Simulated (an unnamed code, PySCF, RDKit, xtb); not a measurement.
# GeH2Cl+: from the formula to a structure

Given the formula GeH2Cl+ (charge +1) and nothing else, which arrangement of the atoms is the most stable in the gas at 298.15 K, and what are its properties?

The funnel: GFN2-xTB relaxations, single points with a density functional, relaxations at B3LYP/6-31G*, harmonic vibrations, and a last energy at a higher level. All values are calculated.

4 further runs of the same task are left out: 4 set aside as unsound or not needed.

## (1) Possible bonding patterns

A program enumerates the bonding patterns with one Lewis structure each (two rings at most, one unusual centre or charged pair), with their diastereomers. O–O, O–halogen and N–halogen bonds and N–N–N chains are not drawn. That gives 1 candidate.

| label | SMILES | spin |
| --- | --- | --- |
| c648 | [Cl][GeH2+] | singlet |

Candidates are built by distance geometry, with a force field where one applies, in up to four conformers (letters a to d). 6 starts with atoms placed at random are added, to find patterns that the rules miss.

## (2) First filter: tight binding

All 7 starts are relaxed the same way. One of them, c392 (atoms placed at random), in full:

The input, start.xyz:

```xyz
4
c392
Cl    -0.711370    -1.497560    -0.168300
Ge     0.638360     0.567870    -0.129970
H     -0.975470     0.074920    -0.787560
H      0.580650    -0.876970     1.174570
```

Command:

```bash
$ xtb start.xyz --gfn 2 --opt --chrg 1
```

The program printed, cut to the lines that bear on the results:

```text
* xtb version 6.7.1
[...]
          :  # basis functions                  22          :
[...]
          :  # electrons                        12          :
[...]
          :  Hamiltonian                  GFN2-xTB          :
[...]
          :  net charge                          1          :
          :  unpaired electrons                  0          :
[...]
   *** convergence criteria satisfied after 22 iterations ***
[...]
   *** GEOMETRY OPTIMIZATION CONVERGED AFTER 18 ITERATIONS ***
[...]
   *** convergence criteria satisfied after 3 iterations ***
[...]
         ::                     SUMMARY                     ::
         :::::::::::::::::::::::::::::::::::::::::::::::::::::
         :: total energy              -7.059833356913 Eh    ::
         :: gradient norm              0.000262788052 Eh/a0 ::
         :: HOMO-LUMO gap              2.892819991457 eV    ::
         ::.................................................::
         :: SCC energy                -7.069153573330 Eh    ::
         :: -> isotropic ES            0.098350547281 Eh    ::
         :: -> anisotropic ES         -0.007561575701 Eh    ::
         :: -> anisotropic XC         -0.006814894523 Eh    ::
         :: -> dispersion             -0.001399852133 Eh    ::
         :: repulsion energy           0.009320216417 Eh    ::
         :: add. restraining           0.000000000000 Eh    ::
         :: total charge               1.000000000000 e     ::
         :::::::::::::::::::::::::::::::::::::::::::::::::::::
[...]
         6        2.0000           -0.6265873             -17.0503 (HOMO)
         7                         -0.5202781             -14.1575 (LUMO)
[...]
          | TOTAL ENERGY               -7.059833356913 Eh   |
          | GRADIENT NORM               0.000262788052 Eh/α |
          | HOMO-LUMO GAP               2.892819991457 eV   |
           -------------------------------------------------
[...]
```

## (3) The minima found

7 of the 7 relaxations converged; 3 ended on a minimum already found. 4 distinct structures remain:

| label | start | SMILES after | spin | energy (kcal/mol) |
| --- | --- | --- | --- | --- |
| c019 | random | [ClH][GeH] ‡ | singlet | 0.0 |
| c068 | random | [ClH][GeH] ‡ | singlet | 0.4 |
| c216 | random | [ClH][GeH] ‡ | singlet | 0.6 |
| c648a | drawn | [Cl][GeH2+] | singlet | 4.1 |

‡ marks the bonded skeleton alone, with all bonds drawn single: no Lewis structure was assigned that passes a check against the bond lengths.

## (4) Screening with a density functional

A choice of the minima (the low ones first, few conformers of a pattern, up to a cap) and the lowest that fell apart get a single point at r2SCAN-D4/def2-SVP on the tight-binding geometry, and one at HF/STO-3G for comparison. The lowest singlets are also tried as triplets at the same geometry (label ending in t). Within 30 kcal/mol but not screened, among others: c216. The first, c019:

The input, input.yaml:

```yaml
crystal:
  periodic: [false, false, false]
  atoms:
    - {symbol: Cl, position_ang: [0.646573, -1.106309, -0.244946]}
    - {symbol: Ge, position_ang: [-1.183606, 0.216840, 0.387643]}
    - {symbol: H, position_ang: [1.717763, -0.908180, 0.438556]}
    - {symbol: H, position_ang: [-1.925630, -0.588891, -0.802402]}
basis:
  gaussian: {orbitals: def2-SVP}
total_charge: 1
hamiltonian: {xc: {name: r2SCAN}, dispersion: d4}
scf: {lower_state_search: off}
```

Command:

```bash
$ dft run input.yaml --threads 1 --pin off --max-ram 2610MiB --events-out events.jsonl --progress --plain --runs-dir runs
```

The program printed, cut to the lines that bear on the results:

```text
Warning: RAYON_NUM_THREADS=1 ignored (pool sized by the plan → 1); use --threads N
Functional definition: r2SCAN
  name "r2SCAN"
[...]
662 factors; their error is unknown
[...]
mean field -69052.50183166 eV, -2537.6326368467 hartree, gradient 3.4e-6 eV, S^2 0.000000; 0 other end points of the search recorded, 0 dependent functions left out
reference -69052.50183937 eV, -2537.6326371301 hartree; 25, 25 occupied and 35, 35 virtual orbitals, 662 factors
Total energy: -69052.51308819 eV, -2537.6330505164 hartree
Checks for a lower state left out: stability, starts, cluster_reference, orbital_swaps, neighbouring_geometries, increment
```

It took 2.8 s on 1 thread of Intel Xeon at 2.50GHz (Skylake/Cascade Lake), shared host.

Relative energies in kcal/mol, each column from its lowest structure that stays in one piece:

| label | SMILES | spin | GFN2-xTB | HF/STO-3G | r2SCAN-D4/def2-SVP |
| --- | --- | --- | --- | --- | --- |
| c648a | [Cl][GeH2+] | singlet | 4.1 | 0.0 | 0.0 |
| c019 | [ClH][GeH] ‡ | singlet | 0.0 | 41.8 | 14.2 |
| c068 | [ClH][GeH] ‡ | singlet | 0.4 | 42.7 | 15.2 |
| c019t | [ClH][GeH] ‡ | triplet | – | – | 61.5 |
| c648at | [Cl][GeH2+] | triplet | – | – | 94.3 |

‡ marks the bonded skeleton alone, with all bonds drawn single: no Lewis structure was assigned that passes a check against the bond lengths.

Measured from c648a, GFN2-xTB misplaces c068 by 19 kcal/mol against r2SCAN-D4/def2-SVP, so minima dropped on its energies alone could hide the lowest isomer.

## (5) Relaxing the best candidates

3 candidates are relaxed at B3LYP/6-31G* (chosen among the lowest in one piece). The first, c648a:

The input, run.py:

```python
# [Cl][GeH2+]
from pyscf import gto, dft
from pyscf.geomopt.geometric_solver import kernel as optimise

system = gto.M(
    atom='Cl -0.036629 1.589479 -0.178230; Ge 0.748843 2.703095 -1.666957; H 0.297596 4.155234 -1.899958; H 1.821516 2.131726 -2.612473',
    verbose=3,
    max_memory=1860,
    charge=1,
    basis='6-31g*',
)

mf = dft.RKS(system, xc='b3lyp')
mf = mf.density_fit(auxbasis='def2-universal-jkfit')
mf.conv_tol = 1e-10
mf.grids.level = 4
mf.max_cycle = 100
converged, mol_eq = optimise(mf, maxsteps=100, convergence_set='GAU_TIGHT')
print('converged:', converged)
print(mol_eq.tostring())

mf.reset(mol_eq)
system = mol_eq
mf.kernel()
if not mf.converged:
    mf = mf.newton().run(mf.mo_coeff, mf.mo_occ)
etot = mf.e_tot
print('E = %.10f Eh' % etot)
```

Command:

```bash
$ OMP_NUM_THREADS=1 python run.py
```

The program printed:

```text
#|     Arguments passed to driver run_optimizer():      |#
convergence_set           GAU_TIGHT
maxiter                   100
----------------------------------------------------------
Custom engine selected.
Bonds will be generated from interatomic distances less than 1.20 times sum of covalent radii
12 internal coordinates being used (instead of 12 Cartesians)
Internal coordinate system (atoms numbered from 1):
Distance 1-2
Distance 2-3
Distance 2-4
Angle 1-2-4
Angle 3-2-4
Out-of-Plane 2-1-3-4
Translation-X 1-4
Translation-Y 1-4
Translation-Z 1-4
Rotation-A 1-4
Rotation-B 1-4
Rotation-C 1-4
> ===== Optimization Info: ====
> Job type: Energy minimization
> Maximum number of optimization cycles: 100
> Initial / maximum trust radius (Angstrom): 0.100 / 0.300
> Convergence Criteria:
> Will converge when all 5 criteria are reached:
>  |Delta-E| < 1.00e-06
>  RMS-Grad  < 1.00e-05
>  Max-Grad  < 1.50e-05
>  RMS-Disp  < 4.00e-05
>  Max-Disp  < 6.00e-05
> === End Optimization Info ===

Geometry optimization cycle 1
Cartesian coordinates (Angstrom)
 Atom        New coordinates             dX        dY        dZ
  Cl  -0.036629   1.589479  -0.178230    0.000000  0.000000  0.000000
  Ge   0.748843   2.703095  -1.666957    0.000000  0.000000  0.000000
   H   0.297596   4.155234  -1.899958    0.000000  0.000000  0.000000
   H   1.821516   2.131726  -2.612473    0.000000  0.000000  0.000000

WARN: Mole.unit (angstrom) is changed to Bohr

converged SCF energy = -2537.85096843759
--------------- DFRKS_Scanner gradients ---------------
         x                y                z
0 Cl     0.0091374992     0.0129839024    -0.0173312295
1 Ge    -0.0136269574    -0.0187382948     0.0255639781
2 H     0.0037670803     0.0007172291    -0.0047474613
3 H     0.0007380746     0.0050378098    -0.0034864926
----------------------------------------------
cycle 1: E = -2537.85096844  dE = -2537.85  norm(grad) = 0.0426392
Step    0 : Gradient = 2.132e-02/3.450e-02 (rms/max) Energy = -2537.8509684376
Hessian Eigenvalues: 4.50000e-02 5.00000e-02 5.00000e-02 ... 1.60000e-01 1.60000e-01 3.25786e-01

Geometry optimization cycle 2
Cartesian coordinates (Angstrom)
 Atom        New coordinates             dX        dY        dZ
  Cl  -0.054833   1.623796  -0.175144   -0.018204  0.034317  0.003086
  Ge   0.780967   2.709726  -1.708494    0.032124  0.006631 -0.041537
   H   0.254357   4.147556  -1.845740   -0.043239 -0.007678  0.054218
   H   1.850170   2.098429  -2.628189    0.028654 -0.033297 -0.015716
converged SCF energy = -2537.85308459769
--------------- DFRKS_Scanner gradients ---------------
         x                y                z
0 Cl     0.0011307859     0.0052828844    -0.0040401994
1 Ge    -0.0017100708    -0.0089486113     0.0065776441
2 H     0.0001505953     0.0004812206    -0.0004009972
3 H     0.0004349985     0.0031785479    -0.0021341600
----------------------------------------------
cycle 2: E = -2537.8530846  dE = -0.00211616  norm(grad) = 0.0136763
Step    1 : Displace = 5.330e-02/6.972e-02 (rms/max) Trust = 1.000e-01 (=) Grad = 6.838e-03/1.124e-02 (rms/max) E (change) = -2537.8530845977 (-2.116e-03) Quality = 1.156
Hessian Eigenvalues: 4.50008e-02 4.99998e-02 5.00000e-02 ... 1.52833e-01 2.18503e-01 3.00573e-01

Geometry optimization cycle 3
Cartesian coordinates (Angstrom)
 Atom        New coordinates             dX        dY        dZ
  Cl  -0.034913   1.592724  -0.182835    0.019920 -0.031072 -0.007690
  Ge   0.774939   2.739333  -1.715141   -0.006029  0.029608 -0.006647
   H   0.253067   4.175962  -1.859769   -0.001291  0.028406 -0.014029
   H   1.837084   2.071784  -2.599926   -0.013086 -0.026645  0.028263
converged SCF energy = -2537.85359853703
--------------- DFRKS_Scanner gradients ---------------
         x                y                z
0 Cl    -0.0011244295    -0.0015239979     0.0020564748
1 Ge     0.0005832101     0.0005612035    -0.0007850504
2 H     0.0006437458    -0.0000134299    -0.0008039757
3 H    -0.0000910681     0.0009777792    -0.0004688019
----------------------------------------------
cycle 3: E = -2537.85359854  dE = -0.000513939  norm(grad) = 0.00336637
Step    2 : Displace = 3.558e-02/4.051e-02 (rms/max) Trust = 1.414e-01 (+) Grad = 1.683e-03/2.796e-03 (rms/max) E (change) = -2537.8535985370 (-5.139e-04) Quality = 0.998
Hessian Eigenvalues: 4.50101e-02 4.99990e-02 5.00000e-02 ... 1.52859e-01 2.56387e-01 3.26750e-01

Geometry optimization cycle 4
Cartesian coordinates (Angstrom)
 Atom        New coordinates             dX        dY        dZ
  Cl  -0.031675   1.598945  -0.188838    0.003239  0.006221 -0.006004
  Ge   0.775756   2.741534  -1.721773    0.000817  0.002201 -0.006632
   H   0.245904   4.177095  -1.850582   -0.007163  0.001133  0.009187
   H   1.839659   2.062195  -2.596432    0.002575 -0.009588  0.003494
converged SCF energy = -2537.85364762101
--------------- DFRKS_Scanner gradients ---------------
         x                y                z
0 Cl    -0.0005379373    -0.0006332896     0.0010525682
1 Ge     0.0002569210     0.0002742455    -0.0008088656
2 H     0.0001421361     0.0001087020    -0.0000804351
3 H     0.0001505760     0.0002516382    -0.0001650128
----------------------------------------------
cycle 4: E = -2537.85364762  dE = -4.9084e-05  norm(grad) = 0.00165696
Step    3 : Displace = 9.778e-03/1.163e-02 (rms/max) Trust = 2.000e-01 (+) Grad = 8.285e-04/1.341e-03 (rms/max) E (change) = -2537.8536476210 (-4.908e-05) Quality = 1.243
Hessian Eigenvalues: 4.51010e-02 4.99946e-02 5.00000e-02 ... 1.53704e-01 2.45932e-01 2.79053e-01

Geometry optimization cycle 5
Cartesian coordinates (Angstrom)
 Atom        New coordinates             dX        dY        dZ
  Cl  -0.030981   1.600146  -0.194154    0.000693  0.001201 -0.005316
  Ge   0.781563   2.745652  -1.718345    0.005807  0.004117  0.003428
   H   0.241257   4.176814  -1.849657   -0.004647 -0.000281  0.000925
   H   1.837069   2.057084  -2.595366   -0.002590 -0.005111  0.001066
converged SCF energy = -2537.85364885579
--------------- DFRKS_Scanner gradients ---------------
         x                y                z
0 Cl    -0.0001484198    -0.0000269309    -0.0000967873
1 Ge     0.0006144698     0.0002507027     0.0003404737
2 H    -0.0002667448    -0.0000850716    -0.0000897573
3 H    -0.0001878084    -0.0001374212    -0.0001540865
----------------------------------------------
cycle 5: E = -2537.85364886  dE = -1.23478e-06  norm(grad) = 0.000867649
Step    4 : Displace = 6.098e-03/8.002e-03 (rms/max) Trust = 2.828e-01 (+) Grad = 4.338e-04/7.459e-04 (rms/max) E (change) = -2537.8536488558 (-1.235e-06) Quality = 0.138
Hessian Eigenvalues: 4.99000e-02 5.00000e-02 5.00000e-02 ... 1.54030e-01 2.12626e-01 2.74584e-01

Geometry optimization cycle 6
Cartesian coordinates (Angstrom)
 Atom        New coordinates             dX        dY        dZ
  Cl  -0.029538   1.600036  -0.193523    0.001444 -0.000110  0.000631
  Ge   0.777393   2.744161  -1.721133   -0.004169 -0.001491 -0.002789
   H   0.242984   4.177729  -1.849191    0.001728  0.000915  0.000466
   H   1.837845   2.057744  -2.593662    0.000776  0.000660  0.001704
converged SCF energy = -2537.85365424605
--------------- DFRKS_Scanner gradients ---------------
         x                y                z
0 Cl     0.0000623263     0.0000798609    -0.0001415234
1 Ge     0.0000388999     0.0000000359     0.0001028964
2 H    -0.0000472736    -0.0000265977     0.0000153635
3 H    -0.0000420528    -0.0000517200     0.0000220271
----------------------------------------------
cycle 6: E = -2537.85365425  dE = -5.39026e-06  norm(grad) = 0.00022472
Step    5 : Displace = 3.074e-03/5.173e-03 (rms/max) Trust = 3.049e-03 (-) Grad = 1.124e-04/1.740e-04 (rms/max) E (change) = -2537.8536542460 (-5.390e-06) Quality = 0.843
Hessian Eigenvalues: 4.99117e-02 4.99999e-02 5.00000e-02 ... 1.53451e-01 2.06837e-01 2.72653e-01

Geometry optimization cycle 7
Cartesian coordinates (Angstrom)
 Atom        New coordinates             dX        dY        dZ
  Cl  -0.030069   1.599721  -0.192616   -0.000531 -0.000315  0.000907
  Ge   0.776640   2.743529  -1.721234   -0.000753 -0.000632 -0.000101
   H   0.243638   4.177674  -1.849571    0.000653 -0.000055 -0.000380
   H   1.838055   2.058684  -2.594041    0.000210  0.000941 -0.000379
converged SCF energy = -2537.85365446112
--------------- DFRKS_Scanner gradients ---------------
         x                y                z
0 Cl    -0.0000210303    -0.0000308182     0.0000488402
1 Ge     0.0000134831     0.0000148796    -0.0000233905
2 H     0.0000079376     0.0000067388    -0.0000101306
3 H     0.0000115005     0.0000107511    -0.0000167001
----------------------------------------------
cycle 7: E = -2537.85365446  dE = -2.15067e-07  norm(grad) = 7.3929e-05
Step    6 : Displace = 9.720e-04/1.094e-03 (rms/max) Trust = 4.312e-03 (+) Grad = 3.696e-05/6.146e-05 (rms/max) E (change) = -2537.8536544611 (-2.151e-07) Quality = 0.695
Hessian Eigenvalues: 4.93562e-02 4.99999e-02 5.00000e-02 ... 1.54386e-01 2.32315e-01 2.72869e-01

Geometry optimization cycle 8
Cartesian coordinates (Angstrom)
 Atom        New coordinates             dX        dY        dZ
  Cl  -0.030113   1.599794  -0.192825   -0.000044  0.000073 -0.000209
  Ge   0.776558   2.743598  -1.721284   -0.000082  0.000069 -0.000050
   H   0.243449   4.177695  -1.849447   -0.000189  0.000021  0.000124
   H   1.837924   2.058465  -2.593854   -0.000131 -0.000219  0.000187
converged SCF energy = -2537.85365448112
--------------- DFRKS_Scanner gradients ---------------
         x                y                z
0 Cl     0.0000054142     0.0000006094     0.0000017128
1 Ge     0.0000025103     0.0000000882    -0.0000023198
2 H     0.0000021930    -0.0000002688    -0.0000000773
3 H     0.0000017821     0.0000011266    -0.0000006840
----------------------------------------------
cycle 8: E = -2537.85365448  dE = -2.0003e-08  norm(grad) = 7.35598e-06
Step    7 : Displace = 1.984e-04/2.459e-04 (rms/max) Trust = 4.312e-03 (=) Grad = 3.678e-06/5.711e-06 (rms/max) E (change) = -2537.8536544811 (-2.000e-08) Quality = 1.059
Hessian Eigenvalues: 4.02477e-02 4.99999e-02 5.00000e-02 ... 1.55041e-01 2.42780e-01 2.73549e-01

Geometry optimization cycle 9
Cartesian coordinates (Angstrom)
 Atom        New coordinates             dX        dY        dZ
  Cl  -0.030332   1.599784  -0.192866   -0.000219 -0.000010 -0.000041
  Ge   0.776422   2.743588  -1.721263   -0.000136 -0.000009  0.000022
   H   0.243333   4.177692  -1.849428   -0.000116 -0.000002  0.000019
   H   1.837796   2.058409  -2.593785   -0.000128 -0.000057  0.000069
converged SCF energy = -2537.85365448252
--------------- DFRKS_Scanner gradients ---------------
         x                y                z
0 Cl     0.0000082518     0.0000040464    -0.0000037589
1 Ge     0.0000006010    -0.0000023313     0.0000027596
2 H     0.0000011373     0.0000003558     0.0000002193
3 H     0.0000019068    -0.0000005225    -0.0000005706
----------------------------------------------
cycle 9: E = -2537.85365448  dE = -1.40062e-09  norm(grad) = 1.08494e-05
Step    8 : Displace = 1.874e-05/2.304e-05 (rms/max) Trust = 6.098e-03 (+) Grad = 5.425e-06/9.929e-06 (rms/max) E (change) = -2537.8536544825 (-1.401e-09) Quality = 0.659
Hessian Eigenvalues: 4.02477e-02 4.99999e-02 5.00000e-02 ... 1.55041e-01 2.42780e-01 2.73549e-01
Converged! =D

converged: True
Cl         -0.03033228        1.59978413       -0.19286559
Ge          0.77642224        2.74358844       -1.72126268
H           0.24333327        4.17769215       -1.84942814
H           1.83779621        2.05840853       -2.59378507
converged SCF energy = -2537.85365448258
E = -2537.8536544826 Eh
```

Energy change by step (eV): 0.0000, -0.0576, -0.0716, -0.0729, -0.0729, -0.0731, -0.0731, -0.0731, -0.0731.

After the run. Bond lengths: Cl1–Ge2 2.072 Å, Ge2–H3 1.535 Å, Ge2–H4 1.535 Å. Angles: Cl1–Ge2–H3 116.2°, Cl1–Ge2–H4 116.2°, H3–Ge2–H4 127.5°.

## (6) After refinement

| label | spin | r2SCAN-D4/def2-SVP (kcal/mol) | B3LYP/6-31G*, relaxed (kcal/mol) | note |
| --- | --- | --- | --- | --- |
| c648a | singlet | 0.0 | 0.0 |  |
| c068 | singlet | 15.2 | 8.8 | same minimum as c019 |
| c019 | singlet | 14.2 | 8.8 |  |

c648a: Bond lengths: Cl1–Ge2 2.072 Å, Ge2–H3 1.535 Å, Ge2–H4 1.535 Å. Angles: Cl1–Ge2–H3 116.2°, Cl1–Ge2–H4 116.2°, H3–Ge2–H4 127.5°.

c068: Bond lengths: Cl1–Ge2 2.530 Å, Ge2–H3 1.600 Å, Cl1–H4 1.302 Å. Angles: Cl1–Ge2–H3 82.6°, Ge2–Cl1–H4 103.8°.

c019: Bond lengths: Cl1–Ge2 2.530 Å, Cl1–H3 1.302 Å, Ge2–H4 1.600 Å. Angles: Cl1–Ge2–H4 82.6°, Ge2–Cl1–H3 103.8°.

## (7) Harmonic analysis of the finalists

The lowest few in one piece go on as finalists. Harmonic vibrations at B3LYP/6-31G* test each finalist and give the zero-point energy and the thermal terms. The first, c648a:

The input, input.yaml:

```yaml
crystal:
  periodic: [false, false, false]
  atoms:
    - {symbol: Cl, position_ang: [-0.030332, 1.599784, -0.192866]}
    - {symbol: Ge, position_ang: [0.776422, 2.743588, -1.721263]}
    - {symbol: H, position_ang: [0.243333, 4.177692, -1.849428]}
    - {symbol: H, position_ang: [1.837796, 2.058409, -2.593785]}
basis:
  gaussian:
    orbitals: 6-31G_st_-spherical.json
total_charge: 1
hamiltonian:
  xc: {name: B3LYP}
scf:
  lower_state_search: "off"
phonons: {}
```

The basis set 6-31G* is read from a file made from the Basis Set Exchange's data (not shown).

Command:

```bash
$ dft run input.yaml --threads 1 --pin off --max-ram 2610MiB --events-out events.jsonl --progress --plain --runs-dir runs
```

The program printed, cut to the lines that bear on the results:

```text
Warning: RAYON_NUM_THREADS=1 ignored (pool sized by the plan → 1); use --threads N
Functional definition: B3LYP
  name "B3LYP"
[...]
599 factors; integrals over basis functions are off by at most 3.3e-4 eV
[...]
mean field -69058.51551622 eV, -2537.8536356779 hartree, gradient 9.5e-6 eV, S^2 0.000000; 0 other end points of the search recorded, 0 dependent functions left out
[...]
Atom 1 at     0.776422     2.743588    -1.721263 Å, force     0.000165    -0.000019     0.000023 eV/Å
Atom 2 at     0.243333     4.177692    -1.849428 Å, force     0.000018    -0.000030    -0.000082 eV/Å
Atom 3 at     1.837796     2.058409    -2.593785 Å, force    -0.000106     0.000112    -0.000013 eV/Å
Dipole moment:     0.245858     0.348578    -0.465785 e Å
Vibrations: 498.93 548.62 620.40 814.68 2151.96 2218.09 cm⁻¹, zero-point energy 0.424811 eV
Checks for a lower state left out: stability, starts, cluster_reference, orbital_swaps, neighbouring_geometries, increment
```

It took 78 s on 1 thread of Intel Xeon at 2.50GHz (Skylake/Cascade Lake), shared host.

## (8) Zero-point energy and free-energy terms

At 298.15 K and 1 atm, ideal gas, rigid rotor and harmonic oscillator:

| label | SMILES | spin | point group | lowest mode (cm⁻¹) | zero-point (kcal/mol) | G − E (kcal/mol) |
| --- | --- | --- | --- | --- | --- | --- |
| c648a | [Cl][GeH2+] | singlet | C2v | 499 | 9.8 | -6.1 |
| c019 | [ClH][GeH] ‡ | singlet | Cs | 214 | 9.4 | -7.5 |

‡ marks the bonded skeleton alone, with all bonds drawn single: no Lewis structure was assigned that passes a check against the bond lengths.

(Continued in part 2 of 2.)
